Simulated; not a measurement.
# Zn2Cd3O5: properties of a relaxed candidate, part 2 of 3

This session takes a relaxed cell of Zn2Cd3O5 and sets out to see whether it has a gap, which orbitals make up the states near it and how charge is shared, tighten the relaxation and test it by its phonons.

DFT PBE, scalar-relativistic, plane waves, PAW. The steps go on from the part before.

## 3. Relaxing to 0.001 eV/Å, on the response runs' mesh and smearing

Contents of input.yaml:

```yaml
crystal:
  lattice:
    - [2.4075504912, -2.6889231037, -0.0001267619]
    - [2.4075504912, 2.6889231037, -0.0001267619]
    - [-2.3988433727, 0.0, 10.3391759711]
  atoms:
    - { symbol: Zn, position: [0.5067098989, 0.6134171882, 0.6951881168] }
    - { symbol: Zn, position: [0.3865828118, 0.4932901011, 0.3048118832] }
    - { symbol: Cd, position: [0.9431862015, 0.0568137985, 0.5] }
    - { symbol: Cd, position: [0.1433399781, 0.2395950818, 0.8957551792] }
    - { symbol: Cd, position: [0.7604049182, 0.8566600219, 0.1042448208] }
    - { symbol: O, position: [0.2467271189, 0.0721136892, 0.6972552133] }
    - { symbol: O, position: [0.7382923523, 0.6771635161, 0.886608618] }
    - { symbol: O, position: [0.3228364839, 0.2617076477, 0.113391382] }
    - { symbol: O, position: [0.9278863108, 0.7532728811, 0.3027447867] }
    - { symbol: O, position: [0.5241095486, 0.4758904514, 0.5] }
basis:
  ecutwfc: 420
kpoints:
  mp_grid: { grid: [10, 10, 4] }
hamiltonian:
  xc: pbe
scf:
  occupations: { method: fermi_dirac, width: 0.15 }
output:
  forces: true
  stress: true
  eigenvalues: true
relax:
  adjacent_minimum: "off"
  f_tol: 0.001
  max_steps: 60
  cell: { stress_tol: 0.01 }
```

Started as:

```console
$ dft run input.yaml --threads 4 --pin off --max-ram 8192MiB --backend cpu --events-out ev --progress --plain --runs-dir out
```

Output:

```text
Warning: RAYON_NUM_THREADS=4 ignored (pool sized by the plan → 4); use --threads N
band count auto-derived: 70 (N_el = 114.0; filled up to band 57; 69 by the electrons, moments and atoms)
Engine: dft, x86_64-unknown-linux-gnu
Pseudopotentials: kind: paw
Pseudopotential: Zn, paw, valence charge 12, recommended cutoff 420 eV (normal), Zn.paw
Pseudopotential: Cd, paw, valence charge 20, recommended cutoff 420 eV (normal), Cd.paw
Pseudopotential: O, paw, valence charge 6, recommended cutoff 420 eV (normal), O.paw
Functional definition: PBE
  parameter kappa = 0.804
  parameter beta = 0.06672455060314922
  exchange = pbe_x(kappa = kappa, mu = beta*pi^2/3)
  correlation = pbe_c(beta = beta)
Crystal: 10 atoms, lattice volume = 133.864 Å³
Basis set: ecut = 420 eV, 2551 PW (Γ), exchange–correlation on 50×50×144 points (8 copies of the dense FFT grid, shifted against one another)
Bands: 70, of which v1, the nominal top of the filled ones, is band 57 counted from 1 (56 counted from 0)
Symmetry: 2 space group operations
Space group: C2 (ITA 5), of the structure as read, at distance tolerance 5.1e-5 Å
k-points: 117 of 400 (time reversal used)
Non-local potential: Zn, projectors of the file, l = 0: 2, l = 1: 2, l = 2: 3, l = 3: 1
Non-local potential: Cd, projectors of the file, l = 0: 3, l = 1: 2, l = 2: 2, l = 3: 1
Non-local potential: O, projectors of the file, l = 0: 2, l = 1: 2, l = 2: 1
PAW form: soft (Blöchl's): semilocal exchange-correlation on the pseudo side does not see the compensation charge
PAW one-centre angular grid: Zn, 590 points (default); XC on 64 Gauss nodes
PAW one-centre angular grid: Cd, 590 points (default); XC on 64 Gauss nodes
PAW one-centre angular grid: O, 110 points (default); XC on 64 Gauss nodes
Initial density: superposition of atomic densities (neutral atoms: chi_scale 0, normalization atom), corrected by the library's trained network
Initial wavefunctions: pseudopotential atomic-orbital guess
Functional: x = pbe(κ = 0.804, μ = 0.2195149727645171), c = pbe(β = 0.06672455060314922)
SCF iter   1: F=—  HF=-34236.923249 eV  |F-HF|=—  |Δ(HF+E_count)|=         —  Δρ=1.89e-3  dr2=4.94e-3  ethr=1.77e-3  ⟨swp⟩=5.5  Hψ=28275  notcnv=0  defer=95
preconditioner: auto → Kerker (q_TF=auto, 2.656 Å⁻¹)  [metal: Δε(μ)=0.106 eV  Ē_g=13.036 eV  σ=0.150 eV  W_gap=0.17  n_scr=44 (ndim 8)  ℏωp=30.4 eV  f_vac=0.008  D(μ)=0.25/eV (n_scr^D=0)]
SCF iter   2: F=—  HF=-34236.925325 eV  |F-HF|=—  |Δ(HF+E_count)|=   2.08e-3  Δρ=1.05e-3  dr2=2.26e-3  ethr=4.33e-6  ⟨swp⟩=2.1  Hψ=13595  notcnv=0  defer=95
SCF iter   3: F=—  HF=-34236.925366 eV  |F-HF|=—  |Δ(HF+E_count)|=   4.11e-5  Δρ=3.22e-4  dr2=5.38e-4  ethr=1.98e-6  ⟨swp⟩=2.1  Hψ=10528  notcnv=0  defer=95
SCF iter   4: F=—  HF=-34236.925315 eV  |F-HF|=—  |Δ(HF+E_count)|=   5.06e-5  Δρ=1.94e-4  dr2=3.76e-4  ethr=4.72e-7  ⟨swp⟩=2.0  Hψ=9204  notcnv=0  defer=95
SCF iter   5: F=—  HF=-34236.925272 eV  |F-HF|=—  |Δ(HF+E_count)|=   4.35e-5  Δρ=1.26e-4  dr2=1.70e-4  ethr=3.30e-7  ⟨swp⟩=2.0  Hψ=9692  notcnv=0  defer=95
SCF iter   6: F=—  HF=-34236.925237 eV  |F-HF|=—  |Δ(HF+E_count)|=   3.44e-5  Δρ=7.68e-5  dr2=5.72e-5  ethr=1.49e-7  ⟨swp⟩=2.1  Hψ=10691  notcnv=0  defer=95
SCF iter   7: F=—  HF=-34236.925104 eV  |F-HF|=—  |Δ(HF+E_count)|=   1.34e-4  Δρ=4.15e-5  dr2=1.10e-5  ethr=5.01e-8  ⟨swp⟩=2.4  Hψ=10011  notcnv=0  defer=95
SCF iter   8: F=—  HF=-34236.925102 eV  |F-HF|=—  |Δ(HF+E_count)|=   1.66e-6  Δρ=2.62e-5  dr2=2.17e-6  ethr=9.66e-9  ⟨swp⟩=2.8  Hψ=12703  notcnv=0  defer=95
SCF iter   9: F=—  HF=-34236.925102 eV  |F-HF|=—  |Δ(HF+E_count)|=   3.62e-7  Δρ=9.45e-6  dr2=3.52e-7  ethr=1.90e-9  ⟨swp⟩=2.5  Hψ=13808  notcnv=0  defer=95
SCF iter  10: F=-34236.925102 eV  HF=-34236.925102 eV  |F-HF|=6.10e-9  |Δ(HF+E_count)|=   4.11e-8  Δρ=3.08e-6  dr2=2.65e-8  ethr=8.77e-11  ⟨swp⟩=7.5  Hψ=35504  notcnv=0
SCF 1 converged in 10 iterations: F = -34236.925102 eV  dr2 = 2.65e-8
relax step   1: F+E_penalty+E_count = -34236.92510175 eV  Δ(F+E_penalty+E_count) = +0.000e0 eV  max|allowed force component| = 6.273e-3 eV/Å  Δτ_max = 0.0000 Å  P = +0.030 GPa  Ω = 133.864 Å³  (10 SCF iters, dr2 threshold 1.00e-7 eV, accepted)
Crystal: 10 atoms, lattice volume = 133.900 Å³
Basis set: ecut = 420 eV, 2553 PW (Γ), exchange–correlation on 50×50×144 points (8 copies of the dense FFT grid, shifted against one another)
Initial density: handed on by an earlier stage of this run
Initial wavefunctions: those handed on with the density
iter 1 solved again at ethr=7.35e-9 eV; its pass at ethr=3.10e-3 eV (dr2=8.38e-6 eV) is discarded
SCF iter   1: F=—  HF=-34236.925122 eV  |F-HF|=—  |Δ(HF+E_count)|=         —  Δρ=1.18e-4  dr2=8.46e-6  ethr=7.35e-9  ⟨swp⟩=2.7  Hψ=29351  notcnv=0
preconditioner: auto → Kerker (q_TF=auto, 2.656 Å⁻¹)  [metal: Δε(μ)=0.106 eV  Ē_g=13.032 eV  σ=0.150 eV  W_gap=0.17  n_scr=44 (ndim 8)  ℏωp=30.4 eV  f_vac=0.008  D(μ)=0.25/eV (n_scr^D=0)]
SCF iter   2: F=—  HF=-34236.924992 eV  |F-HF|=—  |Δ(HF+E_count)|=   1.30e-4  Δρ=6.09e-5  dr2=2.36e-6  ethr=7.35e-9  ⟨swp⟩=2.5  Hψ=13386  notcnv=0
SCF iter   3: F=—  HF=-34236.924991 eV  |F-HF|=—  |Δ(HF+E_count)|=   5.06e-7  Δρ=9.48e-6  dr2=1.41e-7  ethr=2.07e-9  ⟨swp⟩=2.0  Hψ=12851  notcnv=0
SCF iter   4: F=—  HF=-34236.924991 eV  |F-HF|=—  |Δ(HF+E_count)|=  4.22e-10  Δρ=5.85e-6  dr2=7.79e-8  ethr=1.24e-10  ⟨swp⟩=2.0  Hψ=11127  notcnv=0
SCF iter   5: F=—  HF=-34236.924991 eV  |F-HF|=—  |Δ(HF+E_count)|=   9.69e-9  Δρ=1.99e-6  dr2=3.21e-8  ethr=6.83e-11  ⟨swp⟩=2.0  Hψ=10974  notcnv=0
SCF iter   6: F=—  HF=-34236.924991 eV  |F-HF|=—  |Δ(HF+E_count)|=   1.86e-9  Δρ=1.04e-6  dr2=1.42e-8  ethr=2.82e-11  ⟨swp⟩=1.0  Hψ=8190  notcnv=0
SCF iter   7: F=—  HF=-34236.924991 eV  |F-HF|=—  |Δ(HF+E_count)|=   1.99e-9  Δρ=6.39e-7  dr2=5.32e-9  ethr=1.24e-11  ⟨swp⟩=1.0  Hψ=8190  notcnv=0
SCF iter   8: F=-34236.924991 eV  HF=-34236.924991 eV  |F-HF|=1.14e-9  |Δ(HF+E_count)|=  8.66e-10  Δρ=3.99e-7  dr2=1.33e-9  ethr=4.17e-12  ⟨swp⟩=3.1  Hψ=20674  notcnv=0
SCF 2 converged in 8 iterations: F = -34236.924991 eV  dr2 = 1.33e-9
relax step   2: F+E_penalty+E_count = -34236.92499118 eV  Δ(F+E_penalty+E_count) = +1.106e-4 eV  max|allowed force component| = 2.749e-3 eV/Å  Δτ_max = 0.0010 Å  P = -0.005 GPa  Ω = 133.900 Å³  energy of the carried Pulay correction = -1.257e-4 eV  (8 SCF iters, dr2 threshold 4.76e-9 eV, accepted)
Crystal: 10 atoms, lattice volume = 133.897 Å³
iter 1 solved again at ethr=3.90e-10 eV; its pass at ethr=3.10e-3 eV (dr2=4.45e-7 eV) is discarded
SCF iter   1: F=—  HF=-34236.925134 eV  |F-HF|=—  |Δ(HF+E_count)|=         —  Δρ=2.75e-5  dr2=4.75e-7  ethr=3.90e-10  ⟨swp⟩=2.8  Hψ=30641  notcnv=0
SCF iter   2: F=—  HF=-34236.925005 eV  |F-HF|=—  |Δ(HF+E_count)|=   1.28e-4  Δρ=1.39e-5  dr2=1.28e-7  ethr=3.90e-10  ⟨swp⟩=2.0  Hψ=14045  notcnv=0
SCF iter   3: F=—  HF=-34236.925005 eV  |F-HF|=—  |Δ(HF+E_count)|=   2.99e-8  Δρ=2.08e-6  dr2=4.80e-9  ethr=1.12e-10  ⟨swp⟩=2.0  Hψ=13634  notcnv=0
SCF iter   4: F=—  HF=-34236.925005 eV  |F-HF|=—  |Δ(HF+E_count)|=   1.06e-9  Δρ=8.51e-7  dr2=1.85e-9  ethr=4.21e-12  ⟨swp⟩=2.0  Hψ=11054  notcnv=0
SCF iter   5: F=—  HF=-34236.925005 eV  |F-HF|=—  |Δ(HF+E_count)|=  1.09e-10  Δρ=6.49e-7  dr2=9.86e-10  ethr=1.62e-12  ⟨swp⟩=2.0  Hψ=11117  notcnv=0
SCF iter   6: F=-34236.925005 eV  HF=-34236.925005 eV  |F-HF|=3.71e-10  |Δ(HF+E_count)|=  2.11e-10  Δρ=2.61e-7  dr2=4.71e-10  ethr=1.00e-12  ⟨swp⟩=2.1  Hψ=26112  notcnv=0
SCF 3 converged in 6 iterations: F = -34236.925005 eV  dr2 = 4.71e-10
relax step   3: F+E_penalty+E_count = -34236.92500541 eV  Δ(F+E_penalty+E_count) = -1.423e-5 eV  max|allowed force component| = 1.172e-3 eV/Å  Δτ_max = 0.0002 Å  P = -0.003 GPa  Ω = 133.897 Å³  energy of the carried Pulay correction = -1.134e-4 eV  (6 SCF iters, dr2 threshold 4.72e-10 eV, accepted)
Crystal: 10 atoms, lattice volume = 133.890 Å³
iter 1 solved again at ethr=1.65e-9 eV; its pass at ethr=3.10e-3 eV (dr2=1.88e-6 eV) is discarded
SCF iter   1: F=—  HF=-34236.925160 eV  |F-HF|=—  |Δ(HF+E_count)|=         —  Δρ=5.33e-5  dr2=1.95e-6  ethr=1.65e-9  ⟨swp⟩=2.1  Hψ=31365  notcnv=0
SCF iter   2: F=—  HF=-34236.925031 eV  |F-HF|=—  |Δ(HF+E_count)|=   1.29e-4  Δρ=2.78e-5  dr2=5.56e-7  ethr=1.65e-9  ⟨swp⟩=2.0  Hψ=13205  notcnv=0
SCF iter   3: F=—  HF=-34236.925031 eV  |F-HF|=—  |Δ(HF+E_count)|=   1.36e-7  Δρ=3.92e-6  dr2=1.62e-8  ethr=4.87e-10  ⟨swp⟩=2.0  Hψ=11892  notcnv=0
SCF iter   4: F=—  HF=-34236.925031 eV  |F-HF|=—  |Δ(HF+E_count)|=   5.60e-9  Δρ=2.12e-6  dr2=5.58e-9  ethr=1.42e-11  ⟨swp⟩=2.0  Hψ=11117  notcnv=0
SCF iter   5: F=—  HF=-34236.925031 eV  |F-HF|=—  |Δ(HF+E_count)|=   1.47e-9  Δρ=9.90e-7  dr2=1.63e-9  ethr=4.90e-12  ⟨swp⟩=2.0  Hψ=11212  notcnv=0
SCF iter   6: F=—  HF=-34236.925031 eV  |F-HF|=—  |Δ(HF+E_count)|=  1.82e-10  Δρ=3.75e-7  dr2=4.74e-10  ethr=1.43e-12  ⟨swp⟩=2.0  Hψ=11040  notcnv=0
SCF iter   7: F=-34236.925031 eV  HF=-34236.925031 eV  |F-HF|=4.37e-11  |Δ(HF+E_count)|=  7.28e-12  Δρ=1.26e-7  dr2=6.73e-11  ethr=1.00e-12  ⟨swp⟩=3.0  Hψ=27851  notcnv=0
SCF 4 converged in 7 iterations: F = -34236.925031 eV  dr2 = 6.73e-11
relax step   4: F+E_penalty+E_count = -34236.92503056 eV  Δ(F+E_penalty+E_count) = -2.515e-5 eV  max|allowed force component| = 2.170e-4 eV/Å  Δτ_max = 0.0004 Å  P = -0.002 GPa  Ω = 133.890 Å³  energy of the carried Pulay correction = -8.959e-5 eV  (7 SCF iters, dr2 threshold 8.58e-11 eV, accepted)
Initial wavefunctions: pseudopotential atomic-orbital guess (no wavefunctions were taken with the density)
iter 1 solved again at ethr=9.85e-8 eV; its pass at ethr=3.10e-3 eV (dr2=1.12e-4 eV) is discarded
SCF iter   1: F=—  HF=-34236.925275 eV  |F-HF|=—  |Δ(HF+E_count)|=         —  Δρ=1.50e-5  dr2=9.14e-9  ethr=9.85e-8  ⟨swp⟩=3.0  Hψ=48494  notcnv=0
eigensolver tolerance schedule: the retry pair's looser diagonalisation over-reported the residual by 12277.19 of it (diagonalisation noise at 0.64 of the residual, at the tolerance the schedule requests for it); recorded, not acted on — ethr = c·dr2/N_el stays at c = 1.0e-1
SCF iter   2: F=—  HF=-34236.925135 eV  |F-HF|=—  |Δ(HF+E_count)|=   1.40e-4  Δρ=7.69e-6  dr2=2.67e-9  ethr=8.02e-12  ⟨swp⟩=3.0  Hψ=20537  notcnv=0
SCF iter   3: F=—  HF=-34236.925136 eV  |F-HF|=—  |Δ(HF+E_count)|=   6.33e-7  Δρ=3.32e-6  dr2=4.84e-10  ethr=2.35e-12  ⟨swp⟩=2.0  Hψ=9469  notcnv=0
SCF iter   4: F=—  HF=-34236.925136 eV  |F-HF|=—  |Δ(HF+E_count)|=   1.40e-7  Δρ=6.84e-7  dr2=1.18e-10  ethr=1.00e-12  ⟨swp⟩=2.0  Hψ=10430  notcnv=0
SCF iter   5: F=—  HF=-34236.925136 eV  |F-HF|=—  |Δ(HF+E_count)|=   4.37e-9  Δρ=7.24e-8  dr2=9.96e-12  ethr=1.00e-12  ⟨swp⟩=2.0  Hψ=9286  notcnv=0
SCF iter   6: F=-34236.925136 eV  HF=-34236.925136 eV  |F-HF|=1.46e-11  |Δ(HF+E_count)|=  2.91e-11  Δρ=2.60e-8  dr2=3.74e-12  ethr=1.00e-12  ⟨swp⟩=4.7  Hψ=30075  notcnv=0
SCF 5 converged in 6 iterations: F = -34236.925136 eV  dr2 = 3.74e-12
relax step   5: F+E_penalty+E_count = -34236.92513622 eV  Δ(F+E_penalty+E_count) = -1.057e-4 eV  max|allowed force component| = 2.145e-4 eV/Å  Δτ_max = 0.0000 Å  P = -0.001 GPa  Ω = 133.890 Å³  stress off target by 6.63e-3 GPa  SCF on the basis re-selected at this cell (its energy is not comparable with the rows above)  (6 SCF iters)
basis re-selected at this cell: Δ(F+E_penalty+E_count) = -1.057e-4 eV, ΔP = +0.001 GPa vs the last step (what re-selecting the basis moved, of the pressure what is left beyond the Pulay correction that the steps carried, after the strain that the cell walked since its last selection, with what the two solves' SCF thresholds leave and, on support functions, any second-order correction that the steps lacked; it is no measure of the basis error at this ecutwfc). This SCF's stress stands 6.63e-3 GPa from its target on what of the cell is left free (relax.cell.stress_tol is 1.00e-2 GPa) and its largest allowed force component is 2.14e-4 eV/Å (relax.f_tol is 1.00e-3 eV/Å): within both
SCF converged after 6 iterations
Free energy (F): -34236.925136 eV
Harris-Foulkes:  -34236.925136 eV  (|F-HF|=1.46e-11)
Internal energy: -34236.897474 eV  (E = F + TS)
E sigma→0 (E₀):  -34236.911305 eV
Entropy (-TS):   -0.027662 eV (-2.766 meV/atom)
Fermi energy:    10.022865 eV
--- Per-component energies (eV) ---
  E_band       = -1145.627992
  E_kinetic    = 2644.914990
  E_local      = -13986.194805  (includes V_loc(G=0)·N_el)
  E_nonlocal   = 1585.112936
  E_hartree    = 6228.810674
  E_xc         = -1168.349433
  E_vxc        = -1233.041995  (∫ρ·V_xc dr)
  E_paw        = -16708.358631  (= ΣΔE_a)
  E_vpaw       = -2614.051616  (= ΣTr[D̂ρ^β])
  E_aug_tail   = 0.011182  (compensation charges beyond the density's cutoff)
  E_ewald      = -12832.844386
  E_smearing   = -0.027662  (= −TS)
  E_closure    = -0.000000  (closes the sum)
  Σ components = -34236.925136   (vs F -34236.925136, Δ=0.00e0)
--- Forces (eV/Å), atoms counted from 1 ---
  atom   1  Zn    -0.00003921    -0.00001460    -0.00021445
  atom   2  Zn     0.00003921    -0.00001460     0.00021445
  atom   3  Cd     0.00000000    -0.00002111     0.00000000
  atom   4  Cd    -0.00008840    -0.00009437     0.00021224
  atom   5  Cd     0.00008840    -0.00009437    -0.00021224
  atom   6  O      0.00020878    -0.00010052     0.00005717
  atom   7  O      0.00010591     0.00014615    -0.00002029
  atom   8  O     -0.00010591     0.00014615     0.00002029
  atom   9  O     -0.00020878    -0.00010052    -0.00005717
  atom  10  O      0.00000000     0.00014759     0.00000000
  max |Σ_I F_I| component: 2.18e-7 eV/Å
--- Stress (GPa, compression-positive) ---
       -0.000641       0.000000       0.000436
        0.000000       0.004480       0.000000
        0.000436       0.000000      -0.006595
  P = ⅓ Tr σ = -0.0009 GPa (-0.009 kbar)
--- Band table (eV; the first three rows and the last of 117) ---
  k-point 0: bands = ["-90.9067", "-90.9060", "-90.7439", "-52.0284", "-52.0278", "-52.0076", "-52.0025", "-51.9670", "-51.9604", "-51.8545", "-51.8480", "-51.8123", "-7.7868", "-7.4811", "-7.2424", "-6.9589", "-6.9076", "2.4921", "2.6065", "2.6728", "2.7781", "2.7806", "2.8150", "2.8346", "2.8670", "2.9964", "3.0441", "3.0609", "3.1667", "3.2048", "3.3075", "3.3338", "4.1463", "4.2492", "4.3030", "4.4134", "4.4154", "4.4384", "4.6603", "4.7759", "4.8779", "4.8872", "6.0499", "6.0797", "6.6999", "6.7322", "7.4487", "7.4803", "7.8805", "7.9615", "8.3616", "8.5580", "8.6126", "8.6482", "8.6758", "9.0058", "9.1945", "9.3760", "12.7072", "12.9439", "14.5114", "14.8930", "17.2809", "17.6180", "19.0521", "19.7689", "19.8591", "20.6882", "21.3751", "21.5729"]
  k-point 1: bands = ["-90.9067", "-90.9060", "-90.7439", "-52.0284", "-52.0278", "-52.0076", "-52.0026", "-51.9670", "-51.9605", "-51.8545", "-51.8480", "-51.8123", "-7.7615", "-7.5480", "-7.1752", "-6.9917", "-6.9001", "2.4984", "2.5972", "2.6737", "2.7536", "2.7910", "2.8238", "2.8289", "2.9107", "2.9996", "3.0450", "3.0637", "3.1504", "3.2161", "3.2847", "3.3064", "4.0868", "4.2229", "4.3088", "4.4053", "4.4298", "4.5079", "4.6731", "4.7675", "4.8666", "4.9372", "5.9470", "6.2114", "6.5285", "7.0231", "7.3660", "7.5284", "7.9247", "8.0003", "8.1194", "8.3171", "8.3783", "8.7074", "8.7637", "9.0241", "9.1723", "9.9812", "11.8738", "13.6721", "14.3630", "14.8681", "17.2104", "17.7717", "19.1995", "19.4696", "19.9839", "21.0739", "21.3443", "21.6756"]
  k-point 2: bands = ["-90.9067", "-90.9060", "-90.7439", "-52.0284", "-52.0278", "-52.0076", "-52.0026", "-51.9670", "-51.9605", "-51.8545", "-51.8480", "-51.8123", "-7.7179", "-7.6211", "-7.0831", "-7.0585", "-6.8955", "2.5058", "2.5914", "2.6548", "2.7734", "2.8017", "2.8123", "2.8249", "2.9462", "2.9998", "3.0514", "3.0686", "3.1390", "3.2275", "3.2589", "3.2681", "4.0373", "4.2248", "4.3154", "4.4066", "4.4247", "4.5347", "4.6888", "4.7785", "4.8730", "4.9616", "5.9086", "6.2966", "6.4449", "7.3205", "7.4175", "7.5376", "7.5594", "7.9981", "8.1052", "8.2120", "8.2521", "8.7374", "8.8111", "9.0678", "9.1310", "10.8288", "10.9878", "14.0197", "14.5035", "14.5769", "17.1653", "17.9212", "19.1862", "19.3465", "20.6663", "20.7587", "21.4314", "21.4396"]
  k-point 116: bands = ["-90.9064", "-90.9060", "-90.7437", "-52.0323", "-52.0283", "-52.0106", "-52.0041", "-51.9654", "-51.9618", "-51.8565", "-51.8507", "-51.8121", "-7.2151", "-7.1811", "-7.0451", "-7.0098", "-6.9696", "2.4693", "2.4916", "2.5032", "2.7294", "2.8874", "2.9187", "3.0852", "3.2108", "3.2738", "3.3122", "3.3365", "3.3419", "3.3974", "3.4618", "3.5352", "4.1745", "4.3689", "4.4893", "4.5193", "4.5629", "4.6525", "4.7934", "4.8118", "4.8550", "4.8815", "5.2625", "5.4981", "5.8111", "6.2157", "6.4943", "6.8337", "6.8990", "7.3777", "7.4465", "7.8088", "7.8644", "8.0061", "8.2666", "8.6678", "8.6894", "13.4542", "14.0691", "14.4583", "15.4287", "15.5460", "16.7539", "17.3546", "17.6555", "17.7294", "18.0993", "18.3008", "18.6255", "19.3831"]
--- Relaxed structure (4 steps of the walk, 4 accepted, 1 SCFs on fresh bases) ---
  F+E_penalty+E_count = -34236.92513622 eV   max|allowed force component| = 2.145e-4 eV/Å   (the final SCF, on the basis selected at the relaxed cell)
  cell:  # Å, volume = 133.8900 Å³
    - [2.407724582611744, -2.688739211410841, -3.8808872255244783e-5]
    - [2.407724582611744, 2.688739211410841, -3.8808872255244783e-5]
    - [-2.398639023869193, 0.0, 10.34104030296017]
  atoms:
    - { symbol: Zn, position: [0.5068584129593579, 0.6135239997055639, 0.6951826972780706] }
    - { symbol: Zn, position: [0.3864760002944363, 0.4931415870406423, 0.30481730272192964] }
    - { symbol: Cd, position: [0.9433512196777337, 0.056648780322266584, 0.5000000000000001] }
    - { symbol: Cd, position: [0.14350807052111436, 0.23960625387805545, 0.8957636440281335] }
    - { symbol: Cd, position: [0.760393746121945, 0.856491929478886, 0.10423635597186677] }
    - { symbol: O, position: [0.24694553099675595, 0.07235240194342968, 0.6972237765124316] }
    - { symbol: O, position: [0.7382209952438235, 0.6773222627813217, 0.8865560076613301] }
    - { symbol: O, position: [0.32267773721867854, 0.26177900475617666, 0.11344399233866981] }
    - { symbol: O, position: [0.9276475980565705, 0.7530544690032445, 0.30277622348756855] }
    - { symbol: O, position: [0.5239963119095858, 0.4760036880904147, 0.5000000000000001] }
```

Run time: 3.7 min. Hardware: 4 threads of Intel Xeon at 2.50GHz (Skylake/Cascade Lake), shared host; peak memory 1.1 GiB.

Step by step:

| step | energy from step 1 (eV/cell) | largest force component (eV/Å) | pressure (GPa) | volume (Å³) |
| --- | --- | --- | --- | --- |
| 1 | 0.0000 | 0.0063 | 0.03 | 133.86 |
| 2 | 0.0001 | 0.0027 | 0.00 | 133.90 |
| 3 | 0.0001 | 0.0012 | 0.00 | 133.90 |
| 4 | 0.0001 | 0.0002 | 0.00 | 133.89 |
| 5 | 0.0000 | 0.0002 | 0.00 | 133.89 |

Step 1 is the start. Step 5 repeats the geometry before it on a plane-wave basis chosen anew for that cell, so its energy need not be comparable with the rows above.

Lengths and angles in the start's conventional setting:

|  | before | after | change |
| --- | --- | --- | --- |
| a (Å) | 4.815 | 4.815 | 0.0 % |
| b (Å) | 5.378 | 5.377 | 0.0 % |
| c (Å) | 10.614 | 10.616 | 0.0 % |
| volume (Å³/atom) | 13.39 | 13.39 | 0.0 % |
| shortest distance (Å) | 1.990 | 1.990 | 0.0 % |
| space group (0.01 Å) | C2 | C2 | same |

Forces and stress were held to the start's 2 operations: a distortion of lower symmetry was not tested.

(Continued in part 3 of 3.)
